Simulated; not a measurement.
# W3C: one candidate structure, part 2 of 2

Where does W3C go from the start given, AlF3 type (R-3c, No. 167)?

DFT PBE, scalar-relativistic, plane waves, PAW.

## Step 4: The relaxation

Input file input.yaml:

```yaml
crystal:
  lattice:
    - [2.5742756299, 1.4862587279, 4.7376363157]
    - [-2.5742756299, 1.4862587279, 4.7376363157]
    - [0.0, -2.9725174558, 4.7376363157]
  atoms:
    - { symbol: W, position: [0.5732596156, 0.9267403844, 0.25] }
    - { symbol: W, position: [0.25, 0.5732596156, 0.9267403844] }
    - { symbol: W, position: [0.9267403844, 0.25, 0.5732596156] }
    - { symbol: W, position: [0.4267403844, 0.0732596156, 0.75] }
    - { symbol: W, position: [0.75, 0.4267403844, 0.0732596156] }
    - { symbol: W, position: [0.0732596156, 0.75, 0.4267403844] }
    - { symbol: C, position: [0.0, 0.0, 0.0] }
    - { symbol: C, position: [0.5, 0.5, 0.5] }
basis:
  ecutwfc: 420
kpoints:
  mp_grid: { grid: [9, 9, 9] }
hamiltonian:
  xc: pbe
scf:
  occupations: { method: gaussian, width: 0.1 }
output:
  forces: true
  stress: true
  eigenvalues: true
relax:
  adjacent_minimum: "off"
  f_tol: 0.01
  max_steps: 80
  cell: { stress_tol: 0.05 }
```

The run is started by

```console
> dft run input.yaml --threads 1 --pin off --max-ram 2560MiB --backend cpu --events-out ev --progress --plain --runs-dir out
```

Standard output:

```text
Warning: RAYON_NUM_THREADS=1 ignored (pool sized by the plan → 1); use --threads N
Engine: dft, x86_64-unknown-linux-gnu
Pseudopotentials: kind: paw
Pseudopotential: W, paw, valence charge 14, recommended cutoff 420 eV (normal), W.paw
Pseudopotential: C, paw, valence charge 4, recommended cutoff 420 eV (normal), C.paw
Functional definition: PBE
  parameter kappa = 0.804
  parameter beta = 0.06672455060314922
  exchange = pbe_x(kappa = kappa, mu = beta*pi^2/3)
  correlation = pbe_c(beta = beta)
Crystal: 8 atoms, lattice volume = 108.758 Å³
Basis set: ecut = 420 eV, 2157 PW (Γ), exchange–correlation on 80×80×80 points (8 copies of the dense FFT grid, shifted against one another)
Bands: 56, of which v1, the nominal top of the filled ones, is band 46 counted from 1 (45 counted from 0)
Symmetry: 12 space group operations
Space group: R-3c (ITA 167), of the structure as read, at distance tolerance 4.8e-5 Å
k-points: 85 of 729
Non-local potential: W, projectors of the file, l = 0: 3, l = 1: 2, l = 2: 2, l = 3: 1
Non-local potential: C, projectors of the file, l = 0: 2, l = 1: 2, l = 2: 1
PAW form: soft (Blöchl's): semilocal exchange-correlation on the pseudo side does not see the compensation charge
PAW one-centre angular grid: W, 590 points (default); XC on 64 Gauss nodes
PAW one-centre angular grid: C, 110 points (default); XC on 64 Gauss nodes
Initial density: superposition of atomic densities (neutral atoms: chi_scale 0, normalization atom), corrected by the library's trained network
Initial wavefunctions: pseudopotential atomic-orbital guess
Functional: x = pbe(κ = 0.804, μ = 0.2195149727645171), c = pbe(β = 0.06672455060314922)
SCF iter   1: F=—  HF=-62810.505856 eV  |F-HF|=—  |Δ(HF+E_count)|=         —  Δρ=5.86e-3  dr2=1.70e-2  ethr=1.77e-3  ⟨swp⟩=5.3  Hψ=17838  notcnv=0
preconditioner: auto → Kerker (q_TF=auto, 2.653 Å⁻¹)  [metal: Δε(μ)=0.005 eV  Ē_g=6.392 eV  σ=0.100 eV  W_gap=0.03  n_scr=34 (ndim 8)  ℏωp=23.6 eV  f_vac=0.000  D(μ)=5.01/eV (n_scr^D=52)]
SCF iter   2: F=—  HF=-62810.506808 eV  |F-HF|=—  |Δ(HF+E_count)|=   9.52e-4  Δρ=3.44e-3  dr2=6.00e-3  ethr=1.85e-5  ⟨swp⟩=1.1  Hψ=5534  notcnv=0
SCF iter   3: F=—  HF=-62810.507830 eV  |F-HF|=—  |Δ(HF+E_count)|=   1.02e-3  Δρ=3.69e-4  dr2=9.28e-5  ethr=6.52e-6  ⟨swp⟩=2.4  Hψ=6220  notcnv=0
SCF iter   4: F=—  HF=-62810.507839 eV  |F-HF|=—  |Δ(HF+E_count)|=   9.46e-6  Δρ=7.85e-5  dr2=4.02e-6  ethr=1.01e-7  ⟨swp⟩=1.5  Hψ=5009  notcnv=0
SCF iter   5: F=—  HF=-62810.507840 eV  |F-HF|=—  |Δ(HF+E_count)|=   6.60e-7  Δρ=1.34e-5  dr2=1.77e-7  ethr=4.37e-9  ⟨swp⟩=2.1  Hψ=5939  notcnv=0
SCF iter   6: F=-62810.507840 eV  HF=-62810.507840 eV  |F-HF|=2.36e-9  |Δ(HF+E_count)|=   5.52e-9  Δρ=2.50e-6  dr2=6.44e-9  ethr=1.09e-10  ⟨swp⟩=9.3  Hψ=17958  notcnv=0
SCF 1 converged in 6 iterations: F = -62810.507840 eV  dr2 = 6.44e-9
relax step   1: F+E_penalty+E_count = -62810.50783970 eV  Δ(F+E_penalty+E_count) = +0.000e0 eV  max|allowed force component| = 1.432e-2 eV/Å  Δτ_max = 0.0000 Å  P = -0.064 GPa  Ω = 108.758 Å³  (6 SCF iters, dr2 threshold 1.00e-7 eV, accepted)
Crystal: 8 atoms, lattice volume = 108.780 Å³
Initial density: handed on by an earlier stage of this run
Initial wavefunctions: those handed on with the density
iter 1 solved again at ethr=3.90e-7 eV; its pass at ethr=3.10e-3 eV (dr2=3.59e-4 eV) is discarded
SCF iter   1: F=—  HF=-62810.507383 eV  |F-HF|=—  |Δ(HF+E_count)|=         —  Δρ=7.61e-4  dr2=5.54e-4  ethr=3.90e-7  ⟨swp⟩=3.0  Hψ=22773  notcnv=0
preconditioner: auto → Kerker (q_TF=auto, 2.653 Å⁻¹)  [metal: Δε(μ)=0.004 eV  Ē_g=6.390 eV  σ=0.100 eV  W_gap=0.02  n_scr=34 (ndim 8)  ℏωp=23.6 eV  f_vac=0.000  D(μ)=4.90/eV (n_scr^D=46)]
SCF iter   2: F=—  HF=-62810.507258 eV  |F-HF|=—  |Δ(HF+E_count)|=   1.26e-4  Δρ=4.16e-4  dr2=1.80e-4  ethr=3.90e-7  ⟨swp⟩=1.8  Hψ=6122  notcnv=0
SCF iter   3: F=—  HF=-62810.507204 eV  |F-HF|=—  |Δ(HF+E_count)|=   5.35e-5  Δρ=5.13e-5  dr2=2.59e-6  ethr=1.95e-7  ⟨swp⟩=2.0  Hψ=6441  notcnv=0
iter 4 did not close the SCF: its close was put off for the readings that it lacked (scf_convergence_deferred on its scf_iter line)
SCF iter   4: F=-62810.507204 eV  HF=-62810.507204 eV  |F-HF|=1.50e-8  |Δ(HF+E_count)|=   7.21e-7  Δρ=8.99e-6  dr2=6.23e-8  ethr=2.82e-9  ⟨swp⟩=2.2  Hψ=7056  notcnv=0
iter 5 did not close the SCF: its close was put off for the readings that it lacked (scf_convergence_deferred on its scf_iter line)
SCF iter   5: F=-62810.507204 eV  HF=-62810.507204 eV  |F-HF|=2.69e-10  |Δ(HF+E_count)|=   4.61e-9  Δρ=1.51e-6  dr2=1.55e-9  ethr=6.77e-11  ⟨swp⟩=2.0  Hψ=6684  notcnv=0
SCF iter   6: F=-62810.507204 eV  HF=-62810.507204 eV  |F-HF|=7.28e-12  |Δ(HF+E_count)|=  6.55e-11  Δρ=2.88e-7  dr2=7.10e-11  ethr=1.69e-12  ⟨swp⟩=1.0  Hψ=12697  notcnv=0
SCF 2 converged in 6 iterations: F = -62810.507204 eV  dr2 = 7.10e-11
relax step   2: F+E_penalty+E_count = -62810.50720358 eV  Δ(F+E_penalty+E_count) = +6.361e-4 eV  max|allowed force component| = 1.225e-3 eV/Å  Δτ_max = 0.0012 Å  P = -0.103 GPa  Ω = 108.780 Å³  energy of the carried Pulay correction = -2.197e-5 eV  (6 SCF iters, dr2 threshold 3.06e-7 eV, rejected (line search))
Crystal: 8 atoms, lattice volume = 108.739 Å³
iter 1 solved again at ethr=1.23e-7 eV; its pass at ethr=3.10e-3 eV (dr2=1.13e-4 eV) is discarded
SCF iter   1: F=—  HF=-62810.508243 eV  |F-HF|=—  |Δ(HF+E_count)|=         —  Δρ=4.76e-4  dr2=2.00e-4  ethr=1.23e-7  ⟨swp⟩=3.0  Hψ=22744  notcnv=0
preconditioner: auto → Kerker (q_TF=auto, 2.653 Å⁻¹)  [metal: Δε(μ)=0.004 eV  Ē_g=6.392 eV  σ=0.100 eV  W_gap=0.02  n_scr=34 (ndim 8)  ℏωp=23.6 eV  f_vac=0.000  D(μ)=4.98/eV (n_scr^D=52)]
SCF iter   2: F=—  HF=-62810.508196 eV  |F-HF|=—  |Δ(HF+E_count)|=   4.73e-5  Δρ=2.64e-4  dr2=6.70e-5  ethr=1.23e-7  ⟨swp⟩=1.4  Hψ=5469  notcnv=0
SCF iter   3: F=—  HF=-62810.508174 eV  |F-HF|=—  |Δ(HF+E_count)|=   2.21e-5  Δρ=3.14e-5  dr2=8.28e-7  ethr=7.28e-8  ⟨swp⟩=2.3  Hψ=6981  notcnv=0
SCF iter   4: F=—  HF=-62810.508175 eV  |F-HF|=—  |Δ(HF+E_count)|=   1.49e-6  Δρ=5.64e-6  dr2=2.13e-8  ethr=9.00e-10  ⟨swp⟩=2.3  Hψ=7279  notcnv=0
SCF iter   5: F=—  HF=-62810.508175 eV  |F-HF|=—  |Δ(HF+E_count)|=   1.61e-9  Δρ=9.99e-7  dr2=6.92e-10  ethr=2.32e-11  ⟨swp⟩=2.2  Hψ=6773  notcnv=0
SCF iter   6: F=-62810.508175 eV  HF=-62810.508175 eV  |F-HF|=2.91e-11  |Δ(HF+E_count)|=  7.28e-11  Δρ=1.78e-7  dr2=2.82e-11  ethr=1.00e-12  ⟨swp⟩=5.2  Hψ=17243  notcnv=0
SCF 3 converged in 6 iterations: F = -62810.508175 eV  dr2 = 2.82e-11
relax step   3: F+E_penalty+E_count = -62810.50817514 eV  Δ(F+E_penalty+E_count) = -3.354e-4 eV  max|allowed force component| = 3.384e-3 eV/Å  Δτ_max = 0.0007 Å  P = +0.011 GPa  Ω = 108.739 Å³  energy of the carried Pulay correction = +2.001e-5 eV  (6 SCF iters, accepted)
Initial wavefunctions: pseudopotential atomic-orbital guess (no wavefunctions were taken with the density)
iter 1 solved again at ethr=6.38e-9 eV; its pass at ethr=3.10e-3 eV (dr2=5.87e-6 eV) is discarded
SCF iter   1: F=—  HF=-62810.508165 eV  |F-HF|=—  |Δ(HF+E_count)|=         —  Δρ=4.83e-6  dr2=2.89e-9  ethr=6.38e-9  ⟨swp⟩=4.0  Hψ=33195  notcnv=0
preconditioner: auto → Kerker (q_TF=auto, 2.653 Å⁻¹)  [metal: Δε(μ)=0.002 eV  Ē_g=6.392 eV  σ=0.100 eV  W_gap=0.01  n_scr=34 (ndim 8)  ℏωp=23.6 eV  f_vac=0.000  D(μ)=4.97/eV (n_scr^D=52)]
SCF iter   2: F=—  HF=-62810.508168 eV  |F-HF|=—  |Δ(HF+E_count)|=   2.67e-6  Δρ=2.59e-6  dr2=8.27e-10  ethr=3.15e-12  ⟨swp⟩=3.0  Hψ=9822  notcnv=0
iter 3 did not close the SCF: its close was put off for the readings that it lacked (scf_convergence_deferred on its scf_iter line)
SCF iter   3: F=-62810.508168 eV  HF=-62810.508168 eV  |F-HF|=7.28e-12  |Δ(HF+E_count)|=   2.20e-9  Δρ=1.19e-7  dr2=5.91e-12  ethr=1.00e-12  ⟨swp⟩=2.0  Hψ=6488  notcnv=0
iter 4 did not close the SCF: its close was put off for the readings that it lacked (scf_convergence_deferred on its scf_iter line)
SCF iter   4: F=-62810.508168 eV  HF=-62810.508168 eV  |F-HF|=2.18e-11  |Δ(HF+E_count)|=    0.00e0  Δρ=3.09e-8  dr2=5.01e-13  ethr=1.00e-12  ⟨swp⟩=1.0  Hψ=4760  notcnv=0
iter 5 did not close the SCF: its close was put off for the readings that it lacked (scf_convergence_deferred on its scf_iter line)
SCF iter   5: F=-62810.508168 eV  HF=-62810.508168 eV  |F-HF|=4.37e-11  |Δ(HF+E_count)|=  2.91e-11  Δρ=4.88e-9  dr2=2.67e-14  ethr=1.00e-12  ⟨swp⟩=1.0  Hψ=4760  notcnv=0
iter 6 did not close the SCF: its close was put off for the readings that it lacked (scf_convergence_deferred on its scf_iter line)
SCF iter   6: F=-62810.508168 eV  HF=-62810.508168 eV  |F-HF|=0.00e0  |Δ(HF+E_count)|=  2.91e-11  Δρ=1.18e-9  dr2=8.44e-16  ethr=1.00e-12  ⟨swp⟩=1.0  Hψ=4760  notcnv=0
SCF iter   7: F=-62810.508168 eV  HF=-62810.508168 eV  |F-HF|=7.28e-12  |Δ(HF+E_count)|=  1.46e-11  Δρ=3.83e-10  dr2=1.89e-16  ethr=1.00e-12  ⟨swp⟩=1.9  Hψ=10051  notcnv=0
SCF 4 converged in 7 iterations: F = -62810.508168 eV  dr2 = 1.89e-16
relax step   4: F+E_penalty+E_count = -62810.50816768 eV  Δ(F+E_penalty+E_count) = +7.457e-6 eV  max|allowed force component| = 3.385e-3 eV/Å  Δτ_max = 0.0000 Å  P = +0.011 GPa  Ω = 108.739 Å³  stress off target by 1.29e-2 GPa  SCF on the basis re-selected at this cell (its energy is not comparable with the rows above)  (7 SCF iters)
basis re-selected at this cell: Δ(F+E_penalty+E_count) = +7.457e-6 eV, ΔP = -0.000 GPa vs the last step (what re-selecting the basis moved, of the pressure what is left beyond the Pulay correction that the steps carried, after the strain that the cell walked since its last selection, with what the two solves' SCF thresholds leave and, on support functions, any second-order correction that the steps lacked; it is no measure of the basis error at this ecutwfc). This SCF's stress stands 1.29e-2 GPa from its target on what of the cell is left free (relax.cell.stress_tol is 5.00e-2 GPa) and its largest allowed force component is 3.38e-3 eV/Å (relax.f_tol is 1.00e-2 eV/Å): within both
SCF converged after 7 iterations
Free energy (F): -62810.508168 eV
Harris-Foulkes:  -62810.508168 eV  (|F-HF|=7.28e-12)
Internal energy: -62810.483295 eV  (E = F + TS)
E sigma→0 (E₀):  -62810.495732 eV
Entropy (-TS):   -0.024872 eV (-3.109 meV/atom)
Fermi energy:    21.053790 eV
--- Per-component energies (eV) ---
  E_band       = -524.003081
  E_kinetic    = 2883.085311
  E_local      = -3949.728467  (includes V_loc(G=0)·N_el)
  E_nonlocal   = 54.307778
  E_hartree    = 1402.529901
  E_xc         = -1699.409626
  E_vxc        = -1554.107392  (∫ρ·V_xc dr)
  E_paw        = -51572.567908  (= ΣΔE_a)
  E_vpaw       = -762.619751  (= ΣTr[D̂ρ^β])
  E_aug_tail   = -0.000362  (compensation charges beyond the density's cutoff)
  E_ewald      = -9928.699922
  E_smearing   = -0.024872  (= −TS)
  E_closure    = 0.000000  (closes the sum)
  Σ components = -62810.508168   (vs F -62810.508168, Δ=0.00e0)
--- Forces (eV/Å), atoms counted from 1 ---
  atom   1  W      0.00338482     0.00000000     0.00000000
  atom   2  W     -0.00169241     0.00293134     0.00000000
  atom   3  W     -0.00169241    -0.00293134    -0.00000000
  atom   4  W     -0.00338482     0.00000000     0.00000000
  atom   5  W      0.00169241    -0.00293134    -0.00000000
  atom   6  W      0.00169241     0.00293134     0.00000000
  atom   7  C     -0.00000000     0.00000000     0.00000000
  atom   8  C     -0.00000000    -0.00000000     0.00000000
  max |Σ_I F_I| component: 4.77e-18 eV/Å
--- Stress (GPa, compression-positive) ---
        0.012898       0.000000       0.000000
       -0.000000       0.012898      -0.000000
        0.000000      -0.000000       0.008030
  P = ⅓ Tr σ = 0.0113 GPa (0.113 kbar)
--- Band table (eV; the first three rows and the last of 85) ---
  k-point 0: bands = ["-53.0258", "-52.9479", "-52.9387", "-52.9387", "-52.9355", "-52.9355", "-17.8692", "-17.6822", "-17.6822", "-17.4461", "-17.4461", "-17.4334", "-17.4208", "-17.4056", "-17.3024", "-17.2171", "-17.2171", "-16.9429", "-16.9429", "-16.9181", "-16.9181", "-16.8396", "-16.8396", "-16.7889", "7.1078", "9.4903", "13.3332", "13.8448", "13.8448", "14.7069", "16.1329", "16.4564", "16.4564", "17.3482", "17.3482", "17.5636", "18.2677", "19.0741", "19.0741", "19.5745", "19.5745", "19.9658", "20.0306", "20.0870", "20.5825", "20.5825", "20.7906", "20.7906", "21.1390", "21.3235", "21.3235", "22.4228", "23.8381", "23.8381", "23.9945", "23.9945"]
  k-point 1: bands = ["-53.0231", "-52.9474", "-52.9415", "-52.9401", "-52.9354", "-52.9344", "-17.8635", "-17.6927", "-17.6811", "-17.5000", "-17.4888", "-17.4098", "-17.3522", "-17.3429", "-17.2799", "-17.2326", "-17.2203", "-16.9505", "-16.9434", "-16.9321", "-16.9268", "-16.8608", "-16.8420", "-16.7949", "7.1907", "9.4066", "13.4567", "13.6843", "13.9204", "15.0090", "15.9840", "16.2566", "16.3520", "17.1460", "17.3367", "17.9756", "18.0039", "19.0273", "19.0983", "19.3369", "19.4920", "19.9293", "20.0224", "20.0985", "20.4285", "20.6086", "20.8102", "20.8436", "21.0542", "21.4732", "21.5574", "22.5942", "23.6267", "23.7262", "24.2701", "24.5040"]
  k-point 2: bands = ["-53.0155", "-52.9508", "-52.9438", "-52.9421", "-52.9366", "-52.9333", "-17.8482", "-17.7173", "-17.6716", "-17.5469", "-17.4993", "-17.3575", "-17.2873", "-17.2767", "-17.2648", "-17.2212", "-17.2159", "-16.9773", "-16.9755", "-16.9656", "-16.9340", "-16.9007", "-16.8511", "-16.8097", "7.4215", "9.1817", "13.5139", "13.7820", "14.1347", "15.5434", "15.6056", "15.7435", "16.2220", "17.0943", "17.2336", "17.6354", "18.2476", "18.8876", "18.9755", "19.1200", "19.1746", "19.5138", "19.8883", "20.0945", "20.4111", "20.7337", "20.8859", "21.1603", "21.3252", "21.8122", "22.0482", "22.6836", "23.6720", "23.7368", "24.5424", "24.9218"]
  k-point 84: bands = ["-52.9875", "-52.9830", "-52.9430", "-52.9418", "-52.9338", "-52.9331", "-17.6496", "-17.6461", "-17.5524", "-17.5165", "-17.5076", "-17.4656", "-17.3284", "-17.3116", "-17.1856", "-17.1797", "-17.1425", "-17.1193", "-17.0894", "-17.0670", "-16.9090", "-16.9028", "-16.8978", "-16.8854", "8.2503", "8.3739", "13.9742", "14.1167", "14.5588", "14.6343", "15.1283", "15.3382", "17.2904", "17.4345", "17.8214", "17.9571", "18.0591", "18.1628", "18.2568", "18.2645", "19.2408", "19.2595", "19.7021", "19.7624", "19.8068", "19.8876", "22.5325", "22.8226", "22.8628", "22.9478", "23.0954", "23.1073", "23.4672", "23.6681", "23.7094", "23.9053"]
--- Relaxed structure (3 steps of the walk, 2 accepted, 1 SCFs on fresh bases) ---
  F+E_penalty+E_count = -62810.50816768 eV   max|allowed force component| = 3.385e-3 eV/Å   (the final SCF, on the basis selected at the relaxed cell)
  cell:  # Å, volume = 108.7389 Å³
    - [2.572436980952163, 1.4851971834260795, 4.743564575106542]
    - [-2.572436980952163, 1.4851971834260795, 4.743564575106542]
    - [0.0, -2.970394366852159, 4.743564575106542]
  atoms:
    - { symbol: W, position: [0.5734008092391489, 0.9265991907608512, 0.25000000000000006] }
    - { symbol: W, position: [0.25, 0.5734008092391488, 0.9265991907608513] }
    - { symbol: W, position: [0.9265991907608511, 0.25000000000000006, 0.5734008092391489] }
    - { symbol: W, position: [0.4265991907608512, 0.07340080923914888, 0.75] }
    - { symbol: W, position: [0.75, 0.4265991907608512, 0.07340080923914877] }
    - { symbol: W, position: [0.07340080923914888, 0.75, 0.4265991907608512] }
    - { symbol: C, position: [2.0360904860821153e-22, 2.835908208538203e-21, -3.0395172571464124e-21] }
    - { symbol: C, position: [0.5, 0.5, 0.5] }
```

It took 4.1 min on 1 thread of an x86-64 CPU, shared host; peak memory 0.67 GiB.

Relaxation path:

| step | E - E(step 1) (eV/cell) | largest force component (eV/Å) | pressure (GPa) | volume (Å³) |
| --- | --- | --- | --- | --- |
| 1 | 0.0000 | 0.0143 | -0.06 | 108.76 |
| 2 | 0.0006 | 0.0012 | -0.10 | 108.78 |
| 3 | -0.0003 | 0.0034 | 0.01 | 108.74 |
| 4 | -0.0003 | 0.0034 | 0.01 | 108.74 |

Step 1 is the start. Step 4 repeats the geometry before it on a plane-wave basis chosen anew for that cell, so its energy need not be comparable with the rows above. Step 2 was tried and not accepted.

Lengths and angles in the start's conventional setting:

|  | before | after | change |
| --- | --- | --- | --- |
| a (Å) | 5.149 | 5.145 | -0.1 % |
| b (Å) | 5.149 | 5.145 | -0.1 % |
| c (Å) | 14.213 | 14.231 | +0.1 % |
| volume (Å³/atom) | 13.59 | 13.59 | 0.0 % |
| shortest distance (Å) | 2.107 | 2.107 | 0.0 % |
| space group (0.01 Å) | R-3c | R-3c | same |

The run keeps the 12 symmetry operations of the start, so it could not have lowered the symmetry.

## Step 5: The same system, input altered

Input file input.yaml:

```yaml
crystal:
  lattice:
    - [2.572436981, 1.4851971834, 4.7435645751]
    - [-2.572436981, 1.4851971834, 4.7435645751]
    - [0.0, -2.9703943669, 4.7435645751]
  atoms:
    - { symbol: w, position: [0.5734008092, 0.9265991908, 0.25] }
    - { symbol: W, position: [0.25, 0.5734008092, 0.9265991908] }
    - { symbol: W, position: [0.9265991908, 0.25, 0.5734008092] }
    - { symbol: W, position: [0.4265991908, 0.0734008092, 0.75] }
    - { symbol: W, position: [0.75, 0.4265991908, 0.0734008092] }
    - { symbol: W, position: [0.0734008092, 0.75, 0.4265991908] }
    - { symbol: C, position: [0.0, 0.0, 0.0] }
    - { symbol: C, position: [0.5, 0.5, 0.5] }
basis:
  ecutwfc: 420
kpoints:
  mp_grid: { grid: [9, 9, 9] }
hamiltonian:
  xc: pbe
scf:
  occupations: { method: gaussian, width: 0.1 }
  max_iter: 80
output:
  forces: true
  eigenvalues: true
  stress: true
```

The run is started by

```console
> dft run input.yaml --threads 1 --pin off --max-ram 2560MiB --backend cpu --events-out ev --progress --plain --runs-dir out
```

Standard output:

```text
Error: YAML parse error: error: line 7 column 17: `w` is not an element symbol (H … Og, case-exact)
 --> <input>:7:17
  |
5 |     - [0.0, -2.9703943669, 4.7435645751]
6 |   atoms:
7 |     - { symbol: w, position: [0.5734008092, 0.9265991908, 0.25] }
  |                 ^ `w` is not an element symbol (H … Og, case-exact)
8 |     - { symbol: W, position: [0.25, 0.5734008092, 0.9265991908] }
9 |     - { symbol: W, position: [0.9265991908, 0.25, 0.5734008092] }
  |
```

Run time: 0.02 s. Hardware: 1 thread, shared host; peak memory 0.05 GiB.

## Step 6: Reading the log

The run ended at the input check. It says: «line 7 column 17: `w` is not an element symbol (H … Og, case-exact)»

An atom's symbol is no element symbol as the program reads them.

The cure: mend the symbol.

## Step 7: Results

What follows sums up all 2 parts. Changes of volume or cell count from the first structure of part 1.

Formation energies count from the elements, computed with the same settings in runs not shown here.

| quantity | value |
| --- | --- |
| cell (conventional) | a = 5.145 Å, b = 5.145 Å, c = 14.231 Å, α = 90.00°, β = 90.00°, γ = 120.00° |
| space group | R-3c (No. 167) |
| volume | 13.59 Å³/atom |
| gap on the mesh | none (metal) |
| formation energy from the elements | +0.043 eV/atom |

What this shows: The space group stayed R-3c, and from the first guess the volume went from 15.20 to 13.59 Å³/atom. The formation energy of +0.04 eV/atom is positive, so the elements lie lower than this structure; another structure of the compound can lie lower. Spin-orbit coupling is left out for W.
